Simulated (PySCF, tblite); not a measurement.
# C2H8OSi: metal-cation adducts, part 3 of 3

tblite 0.8.0 and PySCF 2.14.0. Atoms count from 0.

### Step 14. Geometry optimisation with GFN2-xTB

This step treats C₂H₈OSiZn (+2), `C[SiH](C)O.[Zn+2]`.

The job: settings as JSON, then the geometry in Å.

```
{"job": {"kind": "relax", "xc": "GFN2-xTB", "basis": "xTB"}, "charge": 2, "multiplicity": 1}
C     -1.420500     0.719800     0.126100
Si    -0.075600    -0.366500    -0.543500
C      1.613400     0.219500     0.112800
O     -0.326600    -1.963700    -0.132500
H     -1.304000     1.759400    -0.203400
H     -1.461400     0.741500     1.224500
H     -2.421500     0.384300    -0.226700
H     -0.063100    -0.361700    -2.006700
H      2.418600    -0.433800    -0.240500
H      1.615700     0.246400     1.216400
H      1.796400     1.244400    -0.255100
H     -0.366100    -2.190700     0.826000
Zn    -0.476100    -3.700600    -1.045300
```

The program printed:

```text
step      E/eV     max force
  0    -370.46636    1.800
  1    -370.56496    1.065
  2    -370.64886    0.867
  3    -370.70617    0.656
  4    -370.75210    0.524
  5    -370.77334    0.362
  6    -370.79239    0.312
  7    -370.81150    0.348
  8    -370.83183    0.371
  9    -370.84911    0.323
 10    -370.86134    0.326
 11    -370.87710    0.413
 12    -370.89877    0.424
 13    -370.91746    0.435
 14    -370.93192    0.332
 15    -370.94430    0.357
 16    -370.95856    0.419
 17    -370.97381    0.442
 18    -370.98778    0.322
 19    -370.99707    0.275
 20    -371.00775    0.310
 21    -371.02118    0.288
 22    -371.03240    0.255
 23    -371.03953    0.252
 24    -371.04616    0.222
 25    -371.05467    0.251
 26    -371.06440    0.271
 27    -371.07304    0.209
 28    -371.07724    0.130
 29    -371.07840    0.135
 30    -371.07963    0.131
 31    -371.08164    0.117
 32    -371.08358    0.110
 33    -371.08511    0.103
 34    -371.08648    0.106
 35    -371.08826    0.117
 36    -371.09056    0.131
 37    -371.09278    0.100
 38    -371.09433    0.095
 39    -371.09550    0.100
 40    -371.09674    0.125
 41    -371.09854    0.150
 42    -371.10078    0.146
 43    -371.10271    0.121
 44    -371.10392    0.093
 45    -371.10471    0.077
 46    -371.10543    0.089
 47    -371.10621    0.088
 48    -371.10680    0.065
 49    -371.10715    0.048
 50    -371.10739    0.049
 51    -371.10770    0.062
 52    -371.10814    0.053
 53    -371.10869    0.060
 54    -371.10918    0.049
 55    -371.10962    0.064
 56    -371.11005    0.067
 57    -371.11060    0.073
 58    -371.11129    0.100
 59    -371.11209    0.101
 60    -371.11281    0.093
 61    -371.11354    0.077
 62    -371.11439    0.079
 63    -371.11553    0.074
 64    -371.11667    0.124
 65    -371.11850    0.253
 66    -371.12012    0.131
 67    -371.12268    0.123
 68    -371.12480    0.162
 69    -371.12545    0.152
 70    -371.12711    0.111
 71    -371.12842    0.101
 72    -371.13078    0.127
 73    -371.13292    0.164
 74    -371.13587    0.208
 75    -371.13844    0.169
 76    -371.14117    0.076
 77    -371.14226    0.069
 78    -371.14289    0.058
 79    -371.14325    0.045
 80    -371.14357    0.046
 81    -371.14384    0.046
 82    -371.14405    0.032
 83    -371.14416    0.029
 84    -371.14428    0.029
 85    -371.14443    0.036
 86    -371.14455    0.034
 87    -371.14466    0.023
 88    -371.14473    0.023
 89    -371.14477    0.018
 90    -371.14483    0.018
 91    -371.14489    0.023
 92    -371.14495    0.027
 93    -371.14503    0.038
 94    -371.14515    0.044
 95    -371.14532    0.039
 96    -371.14550    0.039
 97    -371.14566    0.035
 98    -371.14574    0.018
 99    -371.14579    0.017
100    -371.14583    0.020
101    -371.14590    0.026
102    -371.14602    0.031
103    -371.14618    0.031
104    -371.14638    0.037
105    -371.14661    0.042
106    -371.14696    0.067
107    -371.14761    0.108
108    -371.14876    0.154
109    -371.14993    0.119
110    -371.14966    0.140
111    -371.15116    0.067
112    -371.15135    0.026
113    -371.15147    0.033
114    -371.15162    0.041
115    -371.15182    0.039
116    -371.15206    0.022
117    -371.15217    0.020
118    -371.15223    0.018
119    -371.15228    0.023
120    -371.15234    0.027
121    -371.15243    0.024
122    -371.15254    0.025
123    -371.15268    0.032
124    -371.15284    0.035
125    -371.15301    0.049
126    -371.15322    0.052
127    -371.15346    0.045
128    -371.15368    0.034
129    -371.15385    0.025
130    -371.15394    0.017
131    -371.15398    0.018
132    -371.15400    0.016
133    -371.15403    0.013
134    -371.15406    0.015
135    -371.15409    0.013
136    -371.15413    0.012
137    -371.15416    0.014
138    -371.15420    0.018
139    -371.15425    0.019
140    -371.15430    0.025
141    -371.15437    0.029
142    -371.15451    0.031
143    -371.15471    0.039
144    -371.15494    0.041
145    -371.15514    0.033
146    -371.15523    0.031
147    -371.15525    0.017
148    -371.15529    0.010
149    -371.15530    0.009
```

Along the way: (not every step is listed)

| step | energy from step 0 (eV) | largest force (eV/Å) |
| --- | --- | --- |
| 0 | 0.0000 | 1.8004 |
| 1 | -0.0986 | 1.0651 |
| 2 | -0.1825 | 0.8675 |
| 3 | -0.2398 | 0.6560 |
| 4 | -0.2857 | 0.5240 |
| 5 | -0.3070 | 0.3617 |
| 6 | -0.3260 | 0.3116 |
| 7 | -0.3451 | 0.3481 |
| 8 | -0.3655 | 0.3711 |
| 21 | -0.5548 | 0.2880 |
| 34 | -0.6201 | 0.1057 |
| 47 | -0.6398 | 0.0882 |
| 60 | -0.6465 | 0.0930 |
| 73 | -0.6666 | 0.1635 |
| 86 | -0.6782 | 0.0340 |
| 99 | -0.6794 | 0.0172 |
| 112 | -0.6850 | 0.0260 |
| 125 | -0.6866 | 0.0491 |
| 138 | -0.6878 | 0.0179 |
| 144 | -0.6886 | 0.0406 |
| 145 | -0.6888 | 0.0328 |
| 146 | -0.6889 | 0.0306 |
| 147 | -0.6889 | 0.0175 |
| 148 | -0.6889 | 0.0103 |
| 149 | -0.6889 | 0.0090 |

Distances of close pairs at the start and the end, largest changes first:

| bond | before (Å) | after (Å) | change (Å) |
| --- | --- | --- | --- |
| O3–Zn12 | 1.968 | 2.375 | +0.407 |
| C0–Si1 | 1.854 | 1.980 | +0.126 |
| Si1–C2 | 1.904 | 2.015 | +0.111 |
| C0–H6 | 1.113 | 1.095 | -0.019 |
| C2–H9 | 1.104 | 1.088 | -0.016 |
| C2–H10 | 1.104 | 1.089 | -0.015 |
| O3–H11 | 0.986 | 0.974 | -0.012 |
| Si1–O3 | 1.668 | 1.656 | -0.012 |

The final coordinates are the input of the step that follows.

### Step 15. Vibrational analysis with GFN2-xTB

The job: settings as JSON, then the geometry in Å.

```
{"job": {"kind": "ir", "xc": "GFN2-xTB", "basis": "xTB"}, "charge": 2, "multiplicity": 1}
C     -1.185620     0.658210     0.399645
Si    -0.021680    -0.480758    -0.726935
C      1.548972     0.513771     0.051417
O     -0.727906    -1.944542    -0.408371
H     -0.910225     1.707453     0.290943
H     -1.141020     0.378717     1.457282
H     -2.195441     0.504458     0.006497
H      0.401389    -0.749608    -2.104490
H      2.376478    -0.171063    -0.141739
H      1.441892     0.712764     1.115729
H      1.682614     1.442178    -0.502086
H     -1.396294    -2.033284     0.293935
Zn    -0.344022    -4.239996    -0.879730
```

The program printed:

```text
mode    cm-1     km/mol
  1      45.3      3.05
  2      78.4      1.13
  3      91.9      2.05
  4      97.5      6.94
  5     130.7      0.61
  6     184.0      1.54
  7     198.5      2.06
  8     270.5      6.95
  9     355.0     28.18
 10     463.9    105.70
 11     502.5     69.72
 12     552.6     11.58
 13     678.0      7.94
 14     755.5     12.12
 15     758.7     20.03
 16     778.5     57.89
 17     798.4     22.93
 18     846.3      9.09
 19     957.0     57.73
 20    1189.2     12.17
 21    1258.4     13.63
 22    1291.6     64.35
 23    1312.5     30.61
 24    1335.9     10.40
 25    1360.0     29.34
 26    2190.7      0.81
 27    2930.5    175.37
 28    2955.0     24.27
 29    2960.6    127.96
 30    3002.8     10.71
 31    3008.9    135.49
 32    3021.9     23.94
 33    3348.1    117.41
ZPE 237.514  H(298)-E 265.979  G(298)-E 145.242 kJ/mol  S 404.95 J/(mol K)
```

The strongest bands and the atoms that carry them (share of the mass-weighted mode):

| cm⁻¹ | km/mol | atoms |
| --- | --- | --- |
| 464 | 105.7 | H11 28 %, H7 26 %, C2 18 %, O3 14 % |
| 502 | 69.7 | H11 46 %, H7 31 %, O3 10 % |
| 778 | 57.9 | H9 33 %, O3 14 %, H10 13 %, Si1 12 % |
| 1292 | 64.3 | H8 53 %, H9 22 %, H10 15 % |
| 2930 | 175.4 | H6 44 %, H5 43 % |
| 2961 | 128.0 | H8 51 %, H5 27 % |
| 3009 | 135.5 | H4 61 %, H10 25 % |
| 3348 | 117.4 | H11 94 % |

### Step 16. Geometry optimisation at PBE0-D3(BJ)/def2-SVP

This step treats C₂H₈OSiZn (+2), `C[SiH](C)O.[Zn+2]`.

The job, as its differences from that of step 15:

```diff
@@ -1,2 +1,2 @@
-{"job": {"kind": "ir", "xc": "GFN2-xTB", "basis": "xTB"}, "charge": 2, "multiplicity": 1}
+{"job": {"xc": "PBE0", "basis": "def2-SVP", "d3": "d3bj", "grid": 1, "kind": "geom"}, "charge": 2, "multiplicity": 1}
 C     -1.185620     0.658210     0.399645
```

The program printed:

```text
step   0  E = -2223.37481598  max force = 0.059333
step   1  E = -2223.39131324  max force = 0.042555
step   2  E = -2223.40539924  max force = 0.045249
step   3  E = -2223.42604187  max force = 0.039703
step   4  E = -2223.41338502  max force = 0.079405
step   5  E = -2223.43552005  max force = 0.013189
step   6  E = -2223.43691281  max force = 0.014022
step   7  E = -2223.43787825  max force = 0.009247
step   8  E = -2223.43834626  max force = 0.003474
step   9  E = -2223.43852427  max force = 0.002854
step  10  E = -2223.43861808  max force = 0.001187
step  11  E = -2223.43865343  max force = 0.000931
step  12  E = -2223.43868944  max force = 0.001265
step  13  E = -2223.43874344  max force = 0.001519
step  14  E = -2223.43897150  max force = 0.003271
step  15  E = -2223.43918191  max force = 0.005126
step  16  E = -2223.43735926  max force = 0.013438
step  17  E = -2223.43972617  max force = 0.008283
step  18  E = -2223.44345181  max force = 0.026806
step  19  E = -2223.36305941  max force = 0.135854
step  20  E = -2223.44013288  max force = 0.054478
step  21  E = -2223.44867932  max force = 0.032257
step  22  E = -2223.45606516  max force = 0.028604
step  23  E = -2223.45645624  max force = 0.021258
step  24  E = -2223.46452611  max force = 0.014267
step  25  E = -2223.46815025  max force = 0.005451
step  26  E = -2223.46918985  max force = 0.006898
step  27  E = -2223.46988045  max force = 0.003998
step  28  E = -2223.47030727  max force = 0.006708
step  29  E = -2223.47062202  max force = 0.002505
step  30  E = -2223.47069184  max force = 0.001222
step  31  E = -2223.47073503  max force = 0.000884
step  32  E = -2223.47076194  max force = 0.000614
step  33  E = -2223.47077727  max force = 0.000579
step  34  E = -2223.47079642  max force = 0.000481
step  35  E = -2223.47081175  max force = 0.000484
step  36  E = -2223.47082856  max force = 0.000723
step  37  E = -2223.47084062  max force = 0.000495
step  38  E = -2223.47084539  max force = 0.000330
optimisation converged
```

Run time: 5.1 min. Hardware: 1 thread of Arm Neoverse V1, shared host; peak memory 0.57 GiB.

Relaxation path: (not every step is listed) (the energy doesn't fall at every step)

| step | energy from step 0 (eV) | largest force component (eV/Å) |
| --- | --- | --- |
| 0 | 0.0000 | 3.0510 |
| 1 | -0.4489 | 2.1883 |
| 2 | -0.8322 | 2.3268 |
| 3 | -1.3939 | 2.0416 |
| 4 | -1.0495 | 4.0832 |
| 5 | -1.6518 | 0.6782 |
| 6 | -1.6897 | 0.7210 |
| 7 | -1.7160 | 0.4755 |
| 8 | -1.7287 | 0.1786 |
| 10 | -1.7361 | 0.0610 |
| 12 | -1.7381 | 0.0650 |
| 14 | -1.7458 | 0.1682 |
| 16 | -1.7019 | 0.6910 |
| 18 | -1.8677 | 1.3784 |
| 20 | -1.7774 | 2.8014 |
| 22 | -2.2109 | 1.4709 |
| 24 | -2.4411 | 0.7336 |
| 26 | -2.5680 | 0.3547 |
| 28 | -2.5985 | 0.3449 |
| 30 | -2.6089 | 0.0628 |
| 32 | -2.6108 | 0.0316 |
| 33 | -2.6112 | 0.0298 |
| 34 | -2.6118 | 0.0247 |
| 35 | -2.6122 | 0.0249 |
| 36 | -2.6126 | 0.0372 |
| 37 | -2.6130 | 0.0255 |
| 38 | -2.6131 | 0.0170 |

Distances of close pairs at the start and the end, largest changes first:

| bond | before (Å) | after (Å) | change (Å) |
| --- | --- | --- | --- |
| H7–Zn12 | 3.773 | 1.690 | -2.083 |
| Si1–Zn12 | 3.776 | 2.694 | -1.082 |
| O3–Zn12 | 2.375 | 1.933 | -0.441 |
| Si1–H7 | 1.466 | 1.771 | +0.305 |
| Si1–C2 | 2.015 | 1.817 | -0.198 |
| C0–Si1 | 1.980 | 1.817 | -0.163 |
| Si1–O3 | 1.656 | 1.784 | +0.127 |
| C2–H9 | 1.088 | 1.108 | +0.020 |

The next job starts from the end point, and lists it.

| at the end point | value |
| --- | --- |
| point group (found at 0.08 Å tolerance) | Cs |
| rotational constants (GHz, main isotopes) | 4.139, 1.466, 1.274 |

### Step 17. Single point (C₂H₈OSiZn (+2)): wB97X-D3(BJ)/def2-TZVP

Geometry: PBE0-D3(BJ)/def2-SVP.

The job: settings as JSON, then the geometry in Å.

```
{"job": {"kind": "sp", "xc": "wB97X", "basis": "def2-TZVP", "d3": "d3bj", "grid": 2}, "charge": 2, "multiplicity": 1}
C     -1.487698     0.736764     0.111621
Si    -0.045952    -0.336012    -0.156934
C      1.694801     0.101350     0.127727
O     -0.394399    -2.059500     0.141607
H     -1.372384     1.674825    -0.460438
H     -1.507175     1.017503     1.183467
H     -2.448925     0.267543    -0.144941
H     -0.132733    -0.816949    -1.858887
H      2.406215    -0.701019    -0.116883
H      1.807812     0.357420     1.200096
H      1.953474     1.010523    -0.444080
H     -0.478619    -2.485564     1.016430
Zn    -0.462254    -2.470609    -1.746450
```

The program printed:

```text
coarse grid: 49168 points
cycle   1  E = -2224.4404219487  dE =  8.815e-01  |g| = 9.595e-01  |ddm| = 2.670e+00
cycle   2  E = -2224.4394577364  dE =  9.642e-04  |g| = 1.353e+00  |ddm| = 1.005e+00
cycle   3  E = -2224.5932288824  dE = -1.538e-01  |g| = 9.892e-02  |ddm| = 3.788e-01
cycle   4  E = -2224.5955987265  dE = -2.370e-03  |g| = 6.054e-02  |ddm| = 1.188e-01
cycle   5  E = -2224.5962424963  dE = -6.438e-04  |g| = 2.276e-02  |ddm| = 4.648e-02
cycle   6  E = -2224.5963467058  dE = -1.042e-04  |g| = 6.523e-03  |ddm| = 1.696e-02
cycle   7  E = -2224.5963722351  dE = -2.553e-05  |g| = 1.693e-03  |ddm| = 1.103e-02
cycle   8  E = -2224.5963757141  dE = -3.479e-06  |g| = 7.060e-04  |ddm| = 5.014e-03
final grid: 101568 points
cycle   9  E = -2224.5963741529  dE = -2.974e-07  |g| = 6.022e-04  |ddm| = 1.543e-03
cycle  10  E = -2224.5963742067  dE = -5.374e-08  |g| = 8.083e-04  |ddm| = 6.831e-04
cycle  11  E = -2224.5963742595  dE = -5.285e-08  |g| = 1.192e-04  |ddm| = 2.382e-04
cycle  12  E = -2224.5963742700  dE = -1.047e-08  |g| = 6.530e-05  |ddm| = 2.106e-04
cycle  13  E = -2224.5963742747  dE = -4.713e-09  |g| = 1.112e-05  |ddm| = 2.376e-04
converged SCF energy = -2224.5963742747
```

Wall time 17 s (1 thread of Arm Neoverse V1, shared host); peak memory 1.1 GiB.

### Step 18. Metal-cation adducts: wB97X-D3(BJ)/def2-TZVP

This step combines the energies above: geometries from PBE0-D3(BJ)/def2-SVP, zero-point and thermal terms from GFN2-xTB.

The job: settings as JSON, then the geometry in Å.

```
{"job": {"kind": "mc", "partners": ["Cu+", "Li+", "Zn2+"], "geom": {"xc": "PBE0", "basis": "def2-SVP", "d3": "d3bj", "grid": 1}, "level": {"xc": "wB97X", "basis": "def2-TZVP", "d3": "d3bj"}}, "charge": 0, "multiplicity": 1}
C     -1.436788     0.725946     0.131359
Si    -0.064865    -0.375171    -0.520521
C      1.595914     0.227089     0.109574
O     -0.324060    -1.978292    -0.111894
H     -1.300804     1.763204    -0.214723
H     -1.450447     0.743239     1.233318
H     -2.421895     0.378475    -0.215722
H     -0.074517    -0.370695    -2.011688
H      2.409597    -0.426982    -0.239296
H      1.625012     0.249055     1.211144
H      1.803351     1.248365    -0.248197
H     -0.357640    -2.183982     0.826080
```

Output (the driver's rows laid out field by field):

```text
metal-cation adducts, wB97X-D3(BJ)/def2-TZVP // PBE0-D3(BJ)/def2-SVP

row 1
  formula                 C2H8CuOSi
  charge                  1
  multiplicity            1
  smiles                  C[SiH](C)O.[Cu+]
  kept                    yes
  pieces                  1
  point_group             C1
  partner                 Cu+
  start_atom              3
  bound_to                3 O 1.909
  nearest                 3 O 1.909
  parent_bonds_kept       yes
  electronic              216.68
  enthalpy                217.82
  free_energy             187.21
  partner_charge          0.839

row 2
  formula                 C2H8LiOSi
  charge                  1
  multiplicity            1
  smiles                  C[SiH](C)O.[Li+]
  kept                    yes
  pieces                  1
  point_group             Cs
  partner                 Li+
  start_atom              3
  bound_to                3 O 1.788
  nearest                 3 O 1.788
  parent_bonds_kept       yes
  electronic              187.31
  enthalpy                187.39
  free_energy             158.21
  partner_charge          0.928

row 3
  formula                 C2H8OSiZn
  charge                  2
  multiplicity            1
  smiles                  C[SiH](C)O.[Zn+2]
  kept                    yes
  pieces                  1
  point_group             Cs
  partner                 Zn2+
  start_atom              3
  bound_to                3 O 1.933; 7 H 1.69
  nearest                 7 H 1.69
  parent_bonds_kept       no
  faults                  thermal_terms_from_another_structure
  electronic              683.4
  enthalpy                694.97
  free_energy             665.54
  partner_charge          1.631
```

It took 7.7 min on 1 thread of Arm Neoverse V1, shared host.

Some single points behind these values are not shown above.

Energy given off on binding (kJ/mol, gas phase, 298 K for the thermal columns):

| partner | nearest atom | electronic | enthalpy | free energy |
| --- | --- | --- | --- | --- |
| Cu+ | O3, 1.91 Å | 216.7 | 217.8 | 187.2 |
| Li+ | O3, 1.79 Å | 187.3 | 187.4 | 158.2 |
| Zn2+ | H7, 1.69 Å (parent rearranged) | 683.4 | 695.0 | 665.5 |

The driver flags rows whose values are rough: thermal terms taken from another structure (Zn2+).

### Step 19. Results

The summary covers parts 1 to 3.

```
                                             quantity                 value
            strongest single infrared mode (GFN2-xTB)  909 cm⁻¹, 325 km/mol
                         zero-point energy (GFN2-xTB)         59.6 kcal/mol
                                          point group                    Cs
                 rotational constants (main isotopes)  5.84, 5.49, 3.33 GHz
                surface potential, least and greatest    -1.54 V and 2.23 V
 binding enthalpy (−ΔH), Cu+ (wB97X-D3(BJ)/def2-TZVP)          217.8 kJ/mol
 binding enthalpy (−ΔH), Li+ (wB97X-D3(BJ)/def2-TZVP)          187.4 kJ/mol
binding enthalpy (−ΔH), Zn2+ (wB97X-D3(BJ)/def2-TZVP)          695.0 kJ/mol
```

In words: All 30 modes are real, so the xTB geometry is a minimum. The strongest single mode, at 909 cm⁻¹, moves mainly Si1 and O3. Unscaled tight-binding wavenumbers are off by several per cent, some by more. Its intensities can rank the bands wrongly. Relaxing lowered the energy by 0.099 eV in 4 steps; the close pair that moved most is Si1–O3, from 1.634 to 1.675 Å (PBE0/def2-SVP). At wB97X-D3(BJ)/def2-TZVP the binding enthalpy (−ΔH) runs from 187.4 kJ/mol (Li+) to 695.0 kJ/mol (Zn2+). The driver flags rows whose values are rough: thermal terms taken from another structure (Zn2+).
